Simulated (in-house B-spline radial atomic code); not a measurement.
# Po¹⁰⁺: excited configurations

How much energy does it take to promote electrons of Po¹⁰⁺ to other shells? Each configuration is solved by itself and compared with the reference.

Method: non-relativistic Hartree-Fock, average of configuration, point nucleus, basis-set limit. Code: in-house B-spline radial atomic code version 1.

## (1) What is computed

| Property | Result |
| --- | --- |
| element | polonium (Z = 84) |
| charge | +10 |
| electrons | 74 |
| configuration | [Xe] 4f14 5d6 |
| Hamiltonian | non-relativistic |
| nucleus | point |

The outer shells:

[Xe] 4f14 5d6
```
[Xe] core
4f [↑↓][↑↓][↑↓][↑↓][↑↓][↑↓][↑↓]
5d [↑↓][↑ ][↑ ][↑ ][↑ ]
```

The boxes draw the filling by Hund's rule, which heavy ions in jj coupling don't follow; these runs average over all states of the configuration.

Settings, as recorded:

```ini
Z = 84
electrons = 74.0
configuration = [Xe] 4f14 5d6
hamiltonian = nr
method = hf
spin_polarised = False
```

The reference is known from an earlier run: -20648.610468 hartree in all. Up to eight levels, counted from the top:

| orbital | occupation | energy (eV) | <r> (bohr) |
| --- | --- | --- | --- |
| 3d | 10 | -2959.29 | 0.1573 |
| 4s | 2 | -1001.63 | 0.4108 |
| 4p | 6 | -886.19 | 0.4129 |
| 4d | 10 | -673.73 | 0.4155 |
| 4f | 14 | -383.27 | 0.4167 |
| 5s | 2 | -310.21 | 0.8821 |
| 5p | 6 | -265.36 | 0.9268 |
| 5d | 6 | -192.32 | 1.044 |

## (2) Run with [Kr] 4d9 4f14 5s2 5p5 5d6 6s1 6g1

Settings, as recorded:

```ini
Z = 84
electrons = 74.0
configuration = [Kr] 4d9 4f14 5s2 5p5 5d6 6s1 6g1
hamiltonian = nr
method = hf
spin_polarised = False
```

From the run's result record (rounded, not every field):

```text
status: converged
iterations: 10
energy [hartree]: {"total": -20620.8307797, "kinetic": 20620.8307817, "nuclear": -48515.6886079, "coulomb": 7634.87071838, "exact_exchange": -360.84367186}
orbitals [hartree, bohr; first row names the columns]:
  - ["name", "occ", "eps", "<r>"]
  - ["1s", 2.0, -3083.8613, 0.018014]
  - ["2s", 2.0, -535.19037, 0.075629]
  - ["2p", 6.0, -515.53598, 0.063921]
  - ["3s", 2.0, -137.3219, 0.18948]
  - ["3p", 6.0, -127.90293, 0.18037]
  - ["3d", 10.0, -110.55926, 0.15736]
  - ["4s", 2.0, -38.302151, 0.40923]
  - ["4p", 6.0, -34.024171, 0.41158]
  - ["4d", 9.0, -26.293917, 0.41201]
  - ["4f", 14.0, -15.592417, 0.4106]
  - ["5s", 2.0, -12.297182, 0.86235]
  - ["5p", 5.0, -10.666316, 0.90221]
  - ["5d", 6.0, -7.8563807, 1.0047]
  - ["6s", 1.0, -5.2857974, 1.6691]
  - ["6g", 1.0, -1.792093, 3.5852]
sum_r [bohr^k]: {"-1": 577.5677, "1": 33.86807, "2": 37.55305}
energy_minus_base [hartree]: 27.7796885
```

Wall time 0.14 s (1 thread, shared host).

energy_minus_base is the energy less that of the reference run.

## (3) Configuration [Kr] 4d9 4f13 5s2 5p6 5d6 6d1 7f1

Settings, as recorded:

```ini
Z = 84
electrons = 74.0
configuration = [Kr] 4d9 4f13 5s2 5p6 5d6 6d1 7f1
hamiltonian = nr
method = hf
spin_polarised = False
```

From the record:

```text
status: converged
iterations: 9
energy [hartree]: {"total": -20614.8495659, "kinetic": 20614.8496395, "nuclear": -48456.9123213, "coulomb": 7586.55044914, "exact_exchange": -359.337333234}
orbitals [hartree, bohr; first row names the columns]:
  - ["name", "occ", "eps", "<r>"]
  - ["1s", 2.0, -3084.5708, 0.018014]
  - ["2s", 2.0, -535.99138, 0.075635]
  - ["2p", 6.0, -516.32271, 0.063926]
  - ["3s", 2.0, -138.18943, 0.18946]
  - ["3p", 6.0, -128.77128, 0.18034]
  - ["3d", 10.0, -111.41542, 0.15734]
  - ["4s", 2.0, -38.957742, 0.40793]
  - ["4p", 6.0, -34.679224, 0.40951]
  - ["4d", 9.0, -26.92297, 0.40978]
  - ["4f", 13.0, -16.279696, 0.4059]
  - ["5s", 2.0, -12.662173, 0.85492]
  - ["5p", 6.0, -10.950001, 0.89288]
  - ["5d", 6.0, -8.127152, 0.98796]
  - ["6d", 1.0, -3.8771911, 2.022]
  - ["7f", 1.0, -1.8171866, 4.0471]
sum_r [bohr^k]: {"-1": 576.868, "1": 34.90673, "2": 42.85486}
energy_minus_base [hartree]: 33.7609022
```

It took 0.11 s on 1 thread, shared host.

## (4) Run with [Kr] 4d10 4f14 5s2 5p4 5d6 6d1 7d1

Settings, as recorded:

```ini
Z = 84
electrons = 74.0
configuration = [Kr] 4d10 4f14 5s2 5p4 5d6 6d1 7d1
hamiltonian = nr
method = hf
spin_polarised = False
```

From the record:

```text
status: converged
iterations: 12
energy [hartree]: {"total": -20634.7589684, "kinetic": 20634.7589949, "nuclear": -48576.8946767, "coulomb": 7670.79070034, "exact_exchange": -363.413986907}
orbitals [hartree, bohr; first row names the columns]:
  - ["name", "occ", "eps", "<r>"]
  - ["1s", 2.0, -3083.0919, 0.018014]
  - ["2s", 2.0, -534.41868, 0.075634]
  - ["2p", 6.0, -514.75799, 0.063926]
  - ["3s", 2.0, -136.66972, 0.18955]
  - ["3p", 6.0, -127.24275, 0.18046]
  - ["3d", 10.0, -109.88932, 0.15727]
  - ["4s", 2.0, -37.892084, 0.41058]
  - ["4p", 6.0, -33.641802, 0.41309]
  - ["4d", 10.0, -25.849878, 0.41483]
  - ["4f", 14.0, -15.1751, 0.4151]
  - ["5s", 2.0, -12.12356, 0.8701]
  - ["5p", 4.0, -10.593342, 0.90961]
  - ["5d", 6.0, -7.7983361, 1.0136]
  - ["6d", 1.0, -3.5725642, 1.8748]
  - ["7d", 1.0, -2.5558098, 3.535]
sum_r [bohr^k]: {"-1": 578.2964, "1": 33.73474, "2": 36.47418}
energy_minus_base [hartree]: 13.8514998
```

Run time: 0.15 s. Hardware: 1 thread, shared host.

## (5) Run with [Kr] 4d9 4f14 5s2 5p5 5d6 6d1 7f1

Settings, as recorded:

```ini
Z = 84
electrons = 74.0
configuration = [Kr] 4d9 4f14 5s2 5p5 5d6 6d1 7f1
hamiltonian = nr
method = hf
spin_polarised = False
```

From the record:

```text
status: converged
iterations: 9
energy [hartree]: {"total": -20619.3647618, "kinetic": 20619.3648619, "nuclear": -48503.5497534, "coulomb": 7625.61165502, "exact_exchange": -360.791525233}
orbitals [hartree, bohr; first row names the columns]:
  - ["name", "occ", "eps", "<r>"]
  - ["1s", 2.0, -3083.9912, 0.018014]
  - ["2s", 2.0, -535.31109, 0.075629]
  - ["2p", 6.0, -515.65934, 0.063921]
  - ["3s", 2.0, -137.44314, 0.18948]
  - ["3p", 6.0, -128.02674, 0.18038]
  - ["3d", 10.0, -110.68359, 0.15736]
  - ["4s", 2.0, -38.426357, 0.40932]
  - ["4p", 6.0, -34.153336, 0.4116]
  - ["4d", 9.0, -26.425277, 0.412]
  - ["4f", 14.0, -15.722997, 0.41063]
  - ["5s", 2.0, -12.416658, 0.86242]
  - ["5p", 5.0, -10.79581, 0.90091]
  - ["5d", 6.0, -7.9849732, 1.0008]
  - ["6d", 1.0, -3.8501224, 2.0359]
  - ["7f", 1.0, -1.806817, 4.072]
sum_r [bohr^k]: {"-1": 577.4232, "1": 34.69305, "2": 42.83972}
energy_minus_base [hartree]: 29.2457064
```

It took 0.15 s on 1 thread, shared host.

Radial density 4πr²n(r) and radial functions P(r) = rR(r):

| r (bohr) | 4πr²n | 5d | 6d | 7f |
| --- | --- | --- | --- | --- |
| 0.00196 | 14.81 | 0.0001 | 0.0000 | 0.0000 |
| 0.00312 | 30.90 | 0.0002 | 0.0001 | 0.0000 |
| 0.00499 | 57.84 | 0.0008 | 0.0004 | 0.0000 |
| 0.00797 | 90.22 | 0.0030 | 0.0015 | 0.0000 |
| 0.0127 | 108.4 | 0.0105 | 0.0054 | 0.0001 |
| 0.0203 | 101.3 | 0.0348 | 0.0179 | 0.0004 |
| 0.0324 | 113.2 | 0.1016 | 0.0524 | 0.0021 |
| 0.0518 | 152.2 | 0.2440 | 0.1257 | 0.0096 |
| 0.0828 | 130.5 | 0.4163 | 0.2135 | 0.0359 |
| 0.132 | 144.0 | 0.3398 | 0.1709 | 0.1014 |
| 0.211 | 101.1 | -0.2488 | -0.1349 | 0.1912 |
| 0.337 | 100.1 | -0.6268 | -0.3076 | 0.1756 |
| 0.538 | 47.59 | 0.2287 | 0.1744 | -0.0741 |
| 0.859 | 23.36 | 1.1636 | 0.4745 | -0.3340 |
| 1.37 | 5.530 | 0.7369 | -0.3737 | -0.0307 |
| 2.19 | 0.9820 | 0.1103 | -0.8401 | 0.4357 |
| 3.50 | 0.2057 | 0.0020 | -0.2079 | -0.4030 |
| 5.59 | 0.1671 | 0.0000 | -0.0046 | -0.4087 |
| 8.92 | 0.0002915 | 0.0000 | 0.0000 | -0.0171 |
| 14.3 | 5.024e-14 | 0.0000 | 0.0000 | 0.0000 |

Clear maxima of the radial density (full grid of the record): 0.013, 0.052, 0.13, 0.34, 4.4 bohr.

## (6) All configurations in order

| net move | configuration | energy above the reference (eV) | largest <r> (bohr) |
| --- | --- | --- | --- |
| 2×5p → 6d, 7d | [Kr] 4d10 4f14 5s2 5p4 5d6 6d1 7d1 | 376.92 | 3.53 |
| 4d, 5p → 6g, 6s | [Kr] 4d9 4f14 5s2 5p5 5d6 6s1 6g1 | 755.92 | 3.59 |
| 4d, 5p → 6d, 7f | [Kr] 4d9 4f14 5s2 5p5 5d6 6d1 7f1 | 795.82 | 4.07 |
| 4d, 4f → 6d, 7f | [Kr] 4d9 4f13 5s2 5p6 5d6 6d1 7f1 | 918.68 | 4.05 |

What this shows: At the bottom stands 2×5p → 6d, 7d (376.92 eV), at the top 4d, 4f → 6d, 7f (918.68 eV). 4 of them lie more than 2 % above the ionisation threshold that Koopmans' theorem gives (192.32 eV), where such states can decay by emitting an electron. Two partly filled shells share a symmetry and can mix in the average, which may lower the energy, for: 2×5p → 6d, 7d; 4d, 5p → 6g, 6s; 4d, 5p → 6d, 7f; 4d, 4f → 6d, 7f. These are averages over configurations, without correlation, not spectroscopic levels.
